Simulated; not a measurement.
# ZrS3: the cost of one run

Method: DFT r2SCAN, scalar-relativistic, plane waves, PAW.

### Step 1. The structure to begin with

Symmetry: Pm-3m, No. 221, cubic system. Conventional cell: a = 4.595 Å, b = 4.595 Å, c = 4.595 Å, α = 90.00°, β = 90.00°, γ = 90.00°. Zr (site symmetry m-3m) is surrounded by 6 S at 2.30 Å. Around S (site symmetry 4/mmm) lie 2 Zr at 2.30 Å.

Coordinates:

```
Zr S
1.0
     4.59504    0.00000    0.00000
     0.00000    4.59504    0.00000
     0.00000    0.00000    4.59504
Zr S
1 3
Direct
  0.00000 0.00000 0.00000
  0.50000 0.00000 0.00000
  0.00000 0.50000 0.00000
  0.00000 0.00000 0.50000
```

This is candidate A: ReO3 type (Pm-3m, No. 221).

(A quick probe on a coarse mesh, which set the mesh and smearing, is not shown.)

### Step 3. Rough relaxation on the coarse mesh (candidate A)

input.yaml

```yaml
crystal:
  lattice:
    - [4.5950407357, 0.0, 0.0]
    - [0.0, 4.5950407357, 0.0]
    - [0.0, 0.0, 4.5950407357]
  atoms:
    - { symbol: Zr, position: [0.0, 0.0, 0.0] }
    - { symbol: S, position: [0.5, 0.0, 0.0] }
    - { symbol: S, position: [0.0, 0.5, 0.0] }
    - { symbol: S, position: [0.0, 0.0, 0.5] }
basis:
  ecutwfc: 500
kpoints:
  mp_grid: { grid: [4, 4, 4] }
hamiltonian:
  xc: r2scan
scf:
  occupations: { method: gaussian, width: 0.1 }
  lower_state_search: "off"
output:
  forces: true
  stress: true
  eigenvalues: true
relax:
  adjacent_minimum: "off"
  f_tol: 0.04
  max_steps: 70
  cell: { stress_tol: 0.4 }
```

Started as:

```bash
$ dft run input.yaml --threads 1 --pin off --max-ram 3072MiB --backend cpu --events-out ev --progress --plain --runs-dir out
```

Q: Estimate wall time and peak memory on 1 thread of Arm Neoverse V1, shared host.

About 26 s, with a peak of 0.61 GiB.
